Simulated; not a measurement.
# GdN: from a guess to a relaxed structure, part 3 of 3

The task: take a trial cell of GdN to zero force and stress.

DFT PBE, scalar-relativistic, plane waves, PAW. The steps go on from the part before.

### 5 Final relaxation

The end of the coarse run is made exact in the group found at a tolerance of 0.06 Å and reduced to its primitive cell.

input.yaml

```yaml
crystal:
  lattice:
    - [3.0336191738, 0.0, 0.0]
    - [0.0, 3.0336191738, 0.0]
    - [0.0, 0.0, 3.0336191738]
  atoms:
    - { symbol: Gd, position: [0.5, 0.5, 0.5], spin: 7.55 }
    - { symbol: "N", position: [0.0, 0.0, 0.0] }
basis:
  ecutwfc: 420
kpoints:
  mp_grid: { grid: [18, 18, 18] }
hamiltonian:
  xc: pbe
scf:
  occupations: { method: gaussian, width: 0.1 }
output:
  forces: true
  stress: true
  eigenvalues: true
  populations: true
magnetization:
  spin_polarized: true
relax:
  adjacent_minimum: "off"
  f_tol: 0.01
  max_steps: 80
  cell: { stress_tol: 0.05 }
```

Run with:

```sh
$ dft run input.yaml --threads 1 --pin off --max-ram 2560MiB --backend cpu --events-out ev --progress --plain --runs-dir out
```

The log of the run:

```text
Warning: RAYON_NUM_THREADS=1 ignored (pool sized by the plan → 1); use --threads N
Gd: projections on atomic orbitals take those of the free atom [Kr 4d10] 4f7 5s2 5p6 5d1 6s2, of charge +0.00 (hamiltonian.pseudopotentials.projection_atoms); the dataset's partial waves leave at most 2.5e-4 of an orbital's norm unspanned inside its sphere
Engine: dft, x86_64-unknown-linux-gnu
Pseudopotentials: kind: paw
Pseudopotential: Gd, paw, valence charge 18, recommended cutoff 420 eV (normal), Gd.paw
Pseudopotential: N, paw, valence charge 5, recommended cutoff 420 eV (normal), N.paw
Functional definition: PBE
  parameter kappa = 0.804
  parameter beta = 0.06672455060314922
  exchange = pbe_x(kappa = kappa, mu = beta*pi^2/3)
  correlation = pbe_c(beta = beta)
Crystal: 2 atoms, lattice volume = 27.918 Å³
Basis set: ecut = 420 eV, 515 PW (Γ), exchange–correlation on 48×48×48 points (8 copies of the dense FFT grid, shifted against one another)
Bands: 20, of which v1, the nominal top of the filled ones, is band 12 counted from 1 (11 counted from 0)
Symmetry: 48 space group operations
Space group: Pm-3m (ITA 221), of the structure as read, at distance tolerance 3.0e-5 Å
Magnetic group: BNS 221.92 (UNI 1594), of the structure as read, at distance tolerance 3.0e-5 Å
k-points: 220 of 5832
Non-local potential: Gd, projectors of the file, l = 0: 3, l = 1: 2, l = 2: 2, l = 3: 3
Non-local potential: N, projectors of the file, l = 0: 2, l = 1: 2, l = 2: 1
PAW form: soft (Blöchl's): semilocal exchange-correlation on the pseudo side does not see the compensation charge
PAW one-centre angular grid: Gd, 590 points (default); XC on 64 Gauss nodes
PAW one-centre angular grid: N, 110 points (default); XC on 64 Gauss nodes
Initial density: superposition of atomic densities (chi_scale 0.1, normalization cell, long waves kept (reshape's long-wave potential 0.00 eV rms))
Starting moments: Σ|m| = 7.55 μB on 1 of 2 sites
Initial wavefunctions: pseudopotential atomic-orbital guess
Functional: x = pbe(κ = 0.804, μ = 0.2195149727645171), c = pbe(β = 0.06672455060314922)
iter 1 solved again at ethr=9.09e-4 eV; its pass at ethr=3.10e-3 eV (dr2=2.09e-1 eV) is discarded
SCF iter   1: F=—  HF=-9717.499236 eV  |F-HF|=—  |Δ(HF+E_count)|=         —  Δρ=3.77e-2 (↑2.48e-2 ↓3.77e-2)  dr2=2.08e-1  dr2_m=1.60e-1  M=7.000 μB ∫|m|=7.003 μB  β_m=0.30  ethr=9.09e-4  ⟨swp⟩=1.0  Hψ=49305  notcnv=0
Mixer restart at iter 1: flushing history
preconditioner: auto → none  [metal: Δε(μ)=0.040 eV  Ē_g=12.839 eV  σ=0.100 eV  W_gap=0.22  n_scr=6 (ndim 8)  ℏωp=32.2 eV  f_vac=0.000  D(μ)=0.26/eV (n_scr^D=0)  sad-step TF]
SCF iter   2: F=—  HF=-9717.576834 eV  |F-HF|=—  |Δ(HF+E_count)|=   7.76e-2  Δρ=3.01e-2 (↑1.85e-2 ↓3.01e-2)  dr2=1.52e-1  dr2_m=9.55e-2  M=7.000 μB ∫|m|=7.003 μB  β_m=0.60  ethr=9.06e-4  ⟨swp⟩=1.5  Hψ=9403  notcnv=0
SCF iter   3: F=—  HF=-9717.758098 eV  |F-HF|=—  |Δ(HF+E_count)|=   1.81e-1  Δρ=1.38e-2 (↑1.38e-2 ↓1.05e-2)  dr2=2.09e-1  dr2_m=8.85e-4  M=6.984 μB ∫|m|=7.040 μB  β_m=0.45  ethr=6.62e-4  ⟨swp⟩=3.1  Hψ=19458  notcnv=0
SCF iter   4: F=—  HF=-9717.715957 eV  |F-HF|=—  |Δ(HF+E_count)|=   4.21e-2  Δρ=2.17e-3 (↑1.37e-3 ↓2.17e-3)  dr2=3.46e-3  dr2_m=2.94e-4  M=6.994 μB ∫|m|=7.025 μB  β_m=0.54  ethr=6.62e-4  ⟨swp⟩=2.4  Hψ=15224  notcnv=0  defer=171
SCF iter   5: F=—  HF=-9717.719172 eV  |F-HF|=—  |Δ(HF+E_count)|=   3.21e-3  Δρ=1.13e-3 (↑9.24e-4 ↓1.13e-3)  dr2=3.54e-4  dr2_m=1.71e-4  M=6.994 μB ∫|m|=7.043 μB  β_m=0.63  ethr=1.51e-5  ⟨swp⟩=2.4  Hψ=14331  notcnv=0  defer=170
SCF iter   6: F=—  HF=-9717.720408 eV  |F-HF|=—  |Δ(HF+E_count)|=   1.24e-3  Δρ=8.71e-4 (↑5.04e-4 ↓8.71e-4)  dr2=7.60e-5  dr2_m=1.09e-4  M=6.995 μB ∫|m|=7.053 μB  β_m=0.68  ethr=1.54e-6  ⟨swp⟩=2.0  Hψ=15420  notcnv=0  defer=168
SCF iter   7: F=—  HF=-9717.720823 eV  |F-HF|=—  |Δ(HF+E_count)|=   4.15e-4  Δρ=4.55e-4 (↑4.55e-4 ↓4.07e-4)  dr2=1.71e-5  dr2_m=4.29e-5  M=6.995 μB ∫|m|=7.063 μB  β_m=0.84  ethr=3.31e-7  ⟨swp⟩=2.4  Hψ=12994  notcnv=0  defer=167
SCF iter   8: F=—  HF=-9717.720977 eV  |F-HF|=—  |Δ(HF+E_count)|=   1.54e-4  Δρ=1.14e-4 (↑1.14e-4 ↓9.68e-5)  dr2=2.30e-6  dr2_m=2.42e-6  M=6.995 μB ∫|m|=7.074 μB  β_m=0.92  ethr=7.43e-8  ⟨swp⟩=2.4  Hψ=14946  notcnv=0  defer=165
SCF iter   9: F=—  HF=-9717.720979 eV  |F-HF|=—  |Δ(HF+E_count)|=   2.80e-6  Δρ=1.89e-5 (↑1.89e-5 ↓1.27e-5)  dr2=2.88e-8  dr2_m=6.06e-8  M=6.995 μB ∫|m|=7.076 μB  β_m=0.96  ethr=1.00e-8  ⟨swp⟩=2.0  Hψ=13893  notcnv=0  defer=165
iter 10 did not close the SCF: its close was put off until two iterations running show no level that it waits for move by more than its bar (scf_convergence_deferred on its scf_iter line)
SCF iter  10: F=-9717.720980 eV  HF=-9717.720980 eV  |F-HF|=5.44e-8  |Δ(HF+E_count)|=   1.75e-7  Δρ=1.19e-5 (↑1.79e-6 ↓1.19e-5)  dr2=5.67e-8  dr2_m=6.92e-9  M=6.995 μB ∫|m|=7.076 μB  β_m=0.98  ethr=1.25e-10  ⟨swp⟩=4.9  Hψ=37427  notcnv=0
iter 11 did not close the SCF: its close was put off until two iterations running show no level that it waits for move by more than its bar (scf_convergence_deferred on its scf_iter line)
SCF iter  11: F=-9717.720980 eV  HF=-9717.720980 eV  |F-HF|=5.64e-11  |Δ(HF+E_count)|=   9.27e-9  Δρ=3.62e-7 (↑3.62e-7 ↓1.82e-7)  dr2=6.42e-11  dr2_m=1.18e-11  M=6.995 μB ∫|m|=7.076 μB  β_m=0.99  ethr=1.25e-10  ⟨swp⟩=2.2  Hψ=28066  notcnv=0
SCF iter  12: F=-9717.720980 eV  HF=-9717.720980 eV  |F-HF|=1.46e-11  |Δ(HF+E_count)|=  5.46e-12  Δρ=2.14e-7 (↑6.81e-8 ↓2.14e-7)  dr2=1.29e-11  dr2_m=3.09e-12  M=6.995 μB ∫|m|=7.076 μB  ethr=1.00e-12  ⟨swp⟩=1.1  Hψ=19547  notcnv=0
the search or the solves at the SCF's close seem to have found levels that the self-consistency loop had missed (the run counts 3). By its estimate they hold under 1e-12 electrons; where the run keeps them, the occupations were computed again with them
SCF 1 converged in 12 iterations: F = -9717.720980 eV  dr2 = 1.29e-11
relax step   1: F+E_penalty+E_count = -9717.72097964 eV  Δ(F+E_penalty+E_count) = +0.000e0 eV  max|allowed force component| = 1.229e-29 eV/Å  Δτ_max = 0.0000 Å  P = -0.057 GPa  Ω = 27.918 Å³  (12 SCF iters, dr2 threshold 1.00e-7 eV, accepted)
Crystal: 2 atoms, lattice volume = 27.892 Å³
Initial density: handed on by an earlier stage of this run
Starting moments: Σ|m| = 7.55 μB on 1 of 2 sites; this step starts from the density that it was given
Initial wavefunctions: those handed on with the density
iter 1 solved again at ethr=3.12e-8 eV; its pass at ethr=3.10e-3 eV (dr2=7.18e-6 eV) is discarded
SCF iter   1: F=—  HF=-9717.721031 eV  |F-HF|=—  |Δ(HF+E_count)|=         —  Δρ=2.28e-4 (↑1.27e-4 ↓2.28e-4)  dr2=7.10e-6  dr2_m=7.26e-6  M=6.995 μB ∫|m|=7.076 μB  β_m=0.65  ethr=3.12e-8  ⟨swp⟩=2.1  Hψ=41891  notcnv=0
preconditioner: auto → none  [metal: Δε(μ)=0.005 eV  Ē_g=12.915 eV  σ=0.100 eV  W_gap=0.03  n_scr=6 (ndim 8)  ℏωp=32.2 eV  f_vac=0.000  D(μ)=0.36/eV (n_scr^D=0)]
SCF iter   2: F=—  HF=-9717.721037 eV  |F-HF|=—  |Δ(HF+E_count)|=   6.81e-6  Δρ=1.85e-4 (↑1.85e-4 ↓1.27e-4)  dr2=3.25e-5  dr2_m=1.12e-6  M=6.995 μB ∫|m|=7.076 μB  β_m=0.29  ethr=3.09e-8  ⟨swp⟩=2.5  Hψ=14193  notcnv=0  recentre
SCF iter   3: F=—  HF=-9717.721032 eV  |F-HF|=—  |Δ(HF+E_count)|=   5.77e-6  Δρ=1.15e-4 (↑8.53e-5 ↓1.15e-4)  dr2=8.96e-7  dr2_m=2.44e-6  M=6.995 μB ∫|m|=7.076 μB  β_m=0.39  ethr=3.09e-8  ⟨swp⟩=2.5  Hψ=13888  notcnv=0
SCF iter   4: F=—  HF=-9717.721033 eV  |F-HF|=—  |Δ(HF+E_count)|=   1.13e-6  Δρ=1.22e-5 (↑1.22e-5 ↓1.13e-5)  dr2=6.70e-9  dr2_m=3.24e-8  M=6.995 μB ∫|m|=7.076 μB  β_m=0.41  ethr=3.90e-9  ⟨swp⟩=2.1  Hψ=13770  notcnv=0
SCF iter   5: F=—  HF=-9717.721033 eV  |F-HF|=—  |Δ(HF+E_count)|=   3.61e-8  Δρ=6.37e-6 (↑6.37e-6 ↓6.10e-6)  dr2=4.05e-9  dr2_m=7.90e-9  M=6.995 μB ∫|m|=7.076 μB  β_m=0.71  ethr=2.91e-11  ⟨swp⟩=2.1  Hψ=13666  notcnv=0
SCF iter   6: F=—  HF=-9717.721033 eV  |F-HF|=—  |Δ(HF+E_count)|=   1.92e-8  Δρ=2.50e-6 (↑1.97e-6 ↓2.50e-6)  dr2=3.24e-10  dr2_m=1.20e-9  M=6.995 μB ∫|m|=7.076 μB  β_m=0.85  ethr=1.76e-11  ⟨swp⟩=2.0  Hψ=13664  notcnv=0
SCF iter   7: F=-9717.721033 eV  HF=-9717.721033 eV  |F-HF|=2.53e-10  |Δ(HF+E_count)|=   4.17e-9  Δρ=5.40e-7 (↑2.95e-7 ↓5.40e-7)  dr2=1.77e-10  dr2_m=1.12e-11  M=6.995 μB ∫|m|=7.076 μB  ethr=1.41e-12  ⟨swp⟩=2.0  Hψ=29795  notcnv=0
SCF 2 converged in 7 iterations: F = -9717.721033 eV  dr2 = 1.77e-10
relax step   2: F+E_penalty+E_count = -9717.72103287 eV  Δ(F+E_penalty+E_count) = -5.323e-5 eV  max|allowed force component| = 2.794e-30 eV/Å  Δτ_max = 0.0000 Å  P = +0.075 GPa  Ω = 27.892 Å³  energy of the carried Pulay correction = +5.466e-5 eV  (7 SCF iters, dr2 threshold 8.20e-9 eV, rejected (line search))
Crystal: 2 atoms, lattice volume = 27.907 Å³
iter 1 solved again at ethr=1.01e-8 eV; its pass at ethr=3.10e-3 eV (dr2=2.31e-6 eV) is discarded
SCF iter   1: F=—  HF=-9717.721004 eV  |F-HF|=—  |Δ(HF+E_count)|=         —  Δρ=1.29e-4 (↑7.26e-5 ↓1.29e-4)  dr2=2.28e-6  dr2_m=2.34e-6  M=6.995 μB ∫|m|=7.076 μB  β_m=0.65  ethr=1.01e-8  ⟨swp⟩=2.1  Hψ=41899  notcnv=0
preconditioner: auto → none  [metal: Δε(μ)=0.007 eV  Ē_g=12.913 eV  σ=0.100 eV  W_gap=0.04  n_scr=6 (ndim 8)  ℏωp=32.2 eV  f_vac=0.000  D(μ)=0.36/eV (n_scr^D=0)]
SCF iter   2: F=—  HF=-9717.721007 eV  |F-HF|=—  |Δ(HF+E_count)|=   2.17e-6  Δρ=1.05e-4 (↑1.05e-4 ↓7.14e-5)  dr2=1.03e-5  dr2_m=3.69e-7  M=6.995 μB ∫|m|=7.076 μB  β_m=0.32  ethr=9.90e-9  ⟨swp⟩=2.5  Hψ=14185  notcnv=0  recentre
SCF iter   3: F=—  HF=-9717.721005 eV  |F-HF|=—  |Δ(HF+E_count)|=   1.78e-6  Δρ=5.51e-5 (↑4.57e-5 ↓5.51e-5)  dr2=1.42e-7  dr2_m=6.26e-7  M=6.995 μB ∫|m|=7.076 μB  β_m=0.42  ethr=9.90e-9  ⟨swp⟩=2.5  Hψ=13751  notcnv=0
SCF iter   4: F=—  HF=-9717.721005 eV  |F-HF|=—  |Δ(HF+E_count)|=   3.23e-7  Δρ=7.63e-6 (↑5.62e-6 ↓7.63e-6)  dr2=1.97e-9  dr2_m=1.10e-8  M=6.995 μB ∫|m|=7.076 μB  β_m=0.41  ethr=6.17e-10  ⟨swp⟩=2.0  Hψ=13840  notcnv=0
SCF iter   5: F=—  HF=-9717.721005 eV  |F-HF|=—  |Δ(HF+E_count)|=   6.58e-9  Δρ=3.80e-6 (↑3.80e-6 ↓3.26e-6)  dr2=1.10e-9  dr2_m=2.64e-9  M=6.995 μB ∫|m|=7.076 μB  β_m=0.70  ethr=8.54e-12  ⟨swp⟩=2.0  Hψ=13819  notcnv=0
SCF iter   6: F=—  HF=-9717.721005 eV  |F-HF|=—  |Δ(HF+E_count)|=   4.23e-9  Δρ=1.66e-6 (↑1.12e-6 ↓1.66e-6)  dr2=4.23e-10  dr2_m=4.13e-10  M=6.995 μB ∫|m|=7.076 μB  β_m=0.85  ethr=4.76e-12  ⟨swp⟩=2.0  Hψ=13644  notcnv=0
SCF iter   7: F=—  HF=-9717.721005 eV  |F-HF|=—  |Δ(HF+E_count)|=   1.02e-9  Δρ=6.44e-7 (↑5.07e-7 ↓6.44e-7)  dr2=2.52e-11  dr2_m=7.72e-11  M=6.995 μB ∫|m|=7.076 μB  β_m=0.92  ethr=1.84e-12  ⟨swp⟩=2.0  Hψ=13846  notcnv=0
SCF iter   8: F=—  HF=-9717.721005 eV  |F-HF|=—  |Δ(HF+E_count)|=  3.20e-10  Δρ=8.65e-8 (↑6.50e-8 ↓8.65e-8)  dr2=6.61e-12  dr2_m=6.64e-13  M=6.995 μB ∫|m|=7.076 μB  β_m=0.96  ethr=1.00e-12  ⟨swp⟩=2.0  Hψ=12964  notcnv=0
SCF iter   9: F=-9717.721005 eV  HF=-9717.721005 eV  |F-HF|=7.28e-12  |Δ(HF+E_count)|=  7.28e-12  Δρ=1.08e-7 (↑1.10e-8 ↓1.08e-7)  dr2=4.49e-12  dr2_m=6.53e-13  M=6.995 μB ∫|m|=7.076 μB  ethr=1.00e-12  ⟨swp⟩=4.0  Hψ=32621  notcnv=0
SCF 3 converged in 9 iterations: F = -9717.721005 eV  dr2 = 4.49e-12
relax step   3: F+E_penalty+E_count = -9717.72100522 eV  Δ(F+E_penalty+E_count) = -2.559e-5 eV  max|allowed force component| = 2.169e-30 eV/Å  Δτ_max = 0.0000 Å  P = -0.000 GPa  Ω = 27.907 Å³  energy of the carried Pulay correction = +2.362e-5 eV  (9 SCF iters, accepted)
Initial wavefunctions: pseudopotential atomic-orbital guess (no wavefunctions were taken with the density)
iter 1 solved again at ethr=2.10e-8 eV; its pass at ethr=3.10e-3 eV (dr2=4.82e-6 eV) is discarded
SCF iter   1: F=—  HF=-9717.720975 eV  |F-HF|=—  |Δ(HF+E_count)|=         —  Δρ=1.40e-6 (↑1.40e-6 ↓1.31e-6)  dr2=6.30e-10  dr2_m=5.38e-11  M=6.995 μB ∫|m|=7.076 μB  β_m=0.65  ethr=2.10e-8  ⟨swp⟩=3.6  Hψ=65565  notcnv=0
preconditioner: auto → none  [metal: Δε(μ)=0.006 eV  Ē_g=12.913 eV  σ=0.100 eV  W_gap=0.04  n_scr=6 (ndim 8)  ℏωp=32.2 eV  f_vac=0.000  D(μ)=0.36/eV (n_scr^D=0)]
SCF iter   2: F=—  HF=-9717.720976 eV  |F-HF|=—  |Δ(HF+E_count)|=   2.87e-7  Δρ=1.66e-6 (↑1.66e-6 ↓1.51e-6)  dr2=3.51e-9  dr2_m=1.25e-11  M=6.995 μB ∫|m|=7.076 μB  β_m=0.30  ethr=2.74e-12  ⟨swp⟩=3.1  Hψ=17694  notcnv=0
SCF iter   3: F=—  HF=-9717.720976 eV  |F-HF|=—  |Δ(HF+E_count)|=  6.82e-10  Δρ=6.48e-7 (↑5.73e-7 ↓6.48e-7)  dr2=5.08e-11  dr2_m=1.18e-11  M=6.995 μB ∫|m|=7.076 μB  β_m=0.51  ethr=2.74e-12  ⟨swp⟩=2.0  Hψ=12119  notcnv=0
SCF iter   4: F=—  HF=-9717.720976 eV  |F-HF|=—  |Δ(HF+E_count)|=  1.96e-10  Δρ=2.32e-7 (↑2.32e-7 ↓1.88e-7)  dr2=4.27e-11  dr2_m=9.91e-13  M=6.995 μB ∫|m|=7.076 μB  β_m=0.51  ethr=1.00e-12  ⟨swp⟩=1.9  Hψ=9788  notcnv=0
SCF iter   5: F=-9717.720976 eV  HF=-9717.720976 eV  |F-HF|=0.00e0  |Δ(HF+E_count)|=    0.00e0  Δρ=4.81e-8 (↑4.81e-8 ↓3.18e-8)  dr2=7.97e-13  dr2_m=2.31e-13  M=6.995 μB ∫|m|=7.076 μB  ethr=1.00e-12  ⟨swp⟩=4.5  Hψ=36107  notcnv=0
SCF 4 converged in 5 iterations: F = -9717.720976 eV  dr2 = 7.97e-13
relax step   4: F+E_penalty+E_count = -9717.72097575 eV  Δ(F+E_penalty+E_count) = +2.947e-5 eV  max|allowed force component| = 5.884e-30 eV/Å  Δτ_max = 0.0000 Å  P = -0.001 GPa  Ω = 27.907 Å³  stress off target by 1.48e-3 GPa  SCF on the basis re-selected at this cell (its energy is not comparable with the rows above)  (5 SCF iters)
basis re-selected at this cell: Δ(F+E_penalty+E_count) = +2.947e-5 eV, ΔP = -0.001 GPa vs the last step (what re-selecting the basis moved, of the pressure what is left beyond the Pulay correction that the steps carried, after the strain that the cell walked since its last selection, with what the two solves' SCF thresholds leave and, on support functions, any second-order correction that the steps lacked; it is no measure of the basis error at this ecutwfc). This SCF's stress stands 1.48e-3 GPa from its target on what of the cell is left free (relax.cell.stress_tol is 5.00e-2 GPa) and its largest allowed force component is 5.88e-30 eV/Å (relax.f_tol is 1.00e-2 eV/Å): within both
SCF converged after 5 iterations
Magnetization: 6.9951 μB (14.9976 up, 8.0024 down)
Absolute magnetization: 7.0760 μB (∫|ρ↑−ρ↓|, with the PAW one-centre terms)
Spin contamination: 0.0466 ħ² per cell (⟨S²⟩ above its minimum at these occupations)
Per-site moments (μB) at R_I (Å): [(6.863373213232087, 1.083574040189689), (-0.03663118669692961, 1.083574040189689)]
Free energy (F): -9717.720976 eV
Harris-Foulkes:  -9717.720976 eV  (|F-HF|=0.00e0)
Internal energy: -9717.719152 eV  (E = F + TS)
E sigma→0 (E₀):  -9717.720064 eV
Entropy (-TS):   -0.001824 eV (-0.912 meV/atom)
Fermi energy:    16.845677 eV
--- Per-component energies (eV) ---
  E_band       = 111.866430
  E_kinetic    = 533.965794
  E_local      = -1742.236768  (includes V_loc(G=0)·N_el)
  E_nonlocal   = 335.983092
  E_hartree    = 719.706006
  E_xc         = -295.117915
  E_vxc        = -331.733663  (∫ρ·V_xc dr)
  E_paw        = -6576.951624  (= ΣΔE_a)
  E_vpaw       = -123.524135  (= ΣTr[D̂ρ^β])
  E_aug_tail   = 0.000090  (compensation charges beyond the density's cutoff)
  E_ewald      = -2693.067828
  E_smearing   = -0.001824  (= −TS)
  E_closure    = -0.000000  (closes the sum)
  Σ components = -9717.720976   (vs F -9717.720976, Δ=0.00e0)
--- Forces (eV/Å), atoms counted from 1 ---
  atom   1  Gd     0.00000000     0.00000000    -0.00000000
  atom   2  N     -0.00000000    -0.00000000    -0.00000000
  max |Σ_I F_I| component: 1.14e-29 eV/Å
--- Stress (GPa, compression-positive) ---
       -0.001476       0.000000       0.000000
        0.000000      -0.001476       0.000000
        0.000000      -0.000000      -0.001476
  P = ⅓ Tr σ = -0.0015 GPa (-0.015 kbar)
--- Band table (eV; the first three rows and the last of 440) ---
  k-point 0 ↑: bands = ["-27.8269", "-4.4992", "-4.4992", "-4.4992", "3.2325", "12.9580", "12.9580", "12.9580", "12.9813", "12.9813", "12.9813", "13.2063", "15.7934", "15.7934", "17.1058", "17.1058", "17.1058", "21.2174", "24.1293", "24.1293"]
  k-point 1 ↑: bands = ["-27.8219", "-4.5665", "-4.4937", "-4.4937", "3.2881", "12.9441", "12.9616", "12.9616", "12.9766", "12.9839", "12.9839", "13.2049", "15.7154", "15.8224", "17.0569", "17.0569", "17.1520", "21.4059", "24.1233", "24.1233"]
  k-point 2 ↑: bands = ["-27.8076", "-4.7546", "-4.4776", "-4.4776", "3.4455", "12.9076", "12.9635", "12.9710", "12.9710", "12.9930", "12.9930", "13.2006", "15.3883", "15.9068", "16.9172", "16.9172", "17.4544", "21.8917", "24.1109", "24.1109"]
  k-point 219 ↓: bands = ["-24.2451", "-3.4847", "-3.4847", "-3.4847", "5.1524", "12.2112", "12.2112", "12.2112", "18.1223", "18.1223", "18.1223", "18.3981", "18.4242", "18.4242", "18.4242", "25.2935", "25.2935", "25.2935", "28.7738", "28.7738"]
--- Relaxed structure (3 steps of the walk, 2 accepted, 1 SCFs on fresh bases) ---
  F+E_penalty+E_count = -9717.72097575 eV   max|allowed force component| = 5.884e-30 eV/Å   (the final SCF, on the basis selected at the relaxed cell)
  cell:  # Å, volume = 27.9069 Å³
    - [3.0332206729231865, -1.2839532962581572e-34, 0.0]
    - [-1.2839532962581572e-34, 3.0332206729231865, 0.0]
    - [0.0, 0.0, 3.0332206729231865]
  atoms:
    - { symbol: Gd, position: [0.5, 0.5, 0.5] }
    - { symbol: N, position: [-3.4884809764031177e-47, 6.014622373108824e-49, 0.0] }
--- Löwdin populations: 2 sites ---
  site symbol       q [e]    m [muB]
     0     Gd     17.3180     7.0294
     1      N      5.6380    -0.0324
  spilling = 0.001911 (of n_electrons = 23.000000)
```

Wall time 2.6 min (1 thread of AMD EPYC (Zen 3), shared host); peak memory 0.52 GiB.

Relaxation path:

| step | energy from step 1 (eV/cell) | largest force component (eV/Å) | pressure (GPa) | volume (Å³) |
| --- | --- | --- | --- | --- |
| 1 | 0.0000 | 0.0000 | -0.06 | 27.92 |
| 2 | -0.0001 | 0.0000 | 0.08 | 27.89 |
| 3 | 0.0000 | 0.0000 | 0.00 | 27.91 |
| 4 | 0.0000 | 0.0000 | 0.00 | 27.91 |

Step 1 is the start. Step 4 repeats the geometry before it on a plane-wave basis chosen anew for that cell, so its energy need not be comparable with the rows above. Step 2 was tried and not accepted.

|  | before | after | change |
| --- | --- | --- | --- |
| a (Å) | 3.034 | 3.033 | 0.0 % |
| b (Å) | 3.034 | 3.033 | 0.0 % |
| c (Å) | 3.034 | 3.033 | 0.0 % |
| volume (Å³/atom) | 13.96 | 13.95 | 0.0 % |
| shortest distance (Å) | 2.627 | 2.627 | 0.0 % |
| space group (0.01 Å) | Pm-3m | Pm-3m | same |

The run keeps the 48 symmetry operations of the start, so it could not have lowered the symmetry.

Per atom:

```csv
atom,moment in the atom's sphere (μB),Löwdin electrons
Gd1,6.86,17.32
N2,-0.04,5.64
```

### 6 The same system, input altered

input.yaml

```yaml
crystal:
  lattice:
    - [3.0332206729, 0.0, 0.0]
    - [0.0, 3.0332206729, 0.0]
    - [0.0, 0.0, 3.0332206729]
  atoms:
    - { symbol: Gd, position: [0.5, 0.5, 0.5], spin: 7.55 }
    - { symbol: "N", position: [0.0, 0.0, 0.0] }
basis:
  ecutwfc: 420
kpoints:
  mp_grid: { grid: [18, 18, 18] }
hamiltonian:
  xc: pbe
  hubbard: { sites: [{ species: "N", l: g, u_eff: 30.0 }] }
scf:
  occupations: { method: gaussian, width: 0.1 }
  max_iter: 50
output:
  forces: true
  eigenvalues: true
  stress: true
magnetization:
  spin_polarized: true
```

Run with:

```sh
$ dft run input.yaml --threads 1 --pin off --max-ram 2560MiB --backend cpu --events-out ev --progress --plain --runs-dir out
```

The log of the run:

```text
Error: YAML parse error: error: line 15 column 12: hamiltonian.hubbard: unknown variant `g`, expected one of `s`, `p`, `d`, `f`
  --> <input>:15:12
   |
13 | hamiltonian:
14 |   xc: pbe
15 |   hubbard: { sites: [{ species: "N", l: g, u_eff: 30.0 }] }
   |            ^ hamiltonian.hubbard: unknown variant `g`, expected one of `s`, `p`, `d`, `f`
16 | scf:
17 |   occupations: { method: gaussian, width: 0.1 }
   |
```

Run time: 0.11 s. Hardware: 1 thread of AMD EPYC (Zen 3), shared host; peak memory 0.027 GiB.

### 7 Reading the log

Nothing was computed: the input was turned down at the start. The line that matters: «line 15 column 12: hamiltonian.hubbard: unknown variant `g`, expected one of `s`, `p`, `d`, `f`»

The suspect setting: hamiltonian.hubbard.sites is [{species: N, l: g, u_eff: 30.0}]. The Hubbard term names a species or shell that the system's potentials don't have.

What to do: delete hamiltonian.hubbard.sites.

### 8 What came out

What follows sums up all 3 parts. Changes of volume or cell count from the first structure of part 1.

| quantity | value |
| --- | --- |
| symmetry at the end (tolerance 0.05 Å) | space group Pm-3m (No. 221) |
| conventional cell | a = 3.033 Å, b = 3.033 Å, c = 3.033 Å, α = 90.00°, β = 90.00°, γ = 90.00° |
| volume | 13.95 Å³/atom |
| energy over the elements (uncorrected; H, N, O, F and Cl as molecules) | -0.74 eV/atom |
| gap on the mesh | none (metal) |
| total moment | 7.00 μB/cell |

In words: The symmetry goes from space group P4/mmm (No. 123) to space group Pm-3m (No. 221), and the volume per atom shrinks by 21.4 % from the first guess. It lies below the elements, which doesn't yet make it stable: competing phases were not computed in this session. No finished test with a distortion of lower symmetry is shown, so the end may be a saddle point. The runs treat Gd without spin-orbit coupling. The open f shell has no Hubbard U here, which places its levels poorly. Other magnetic orders were not searched.
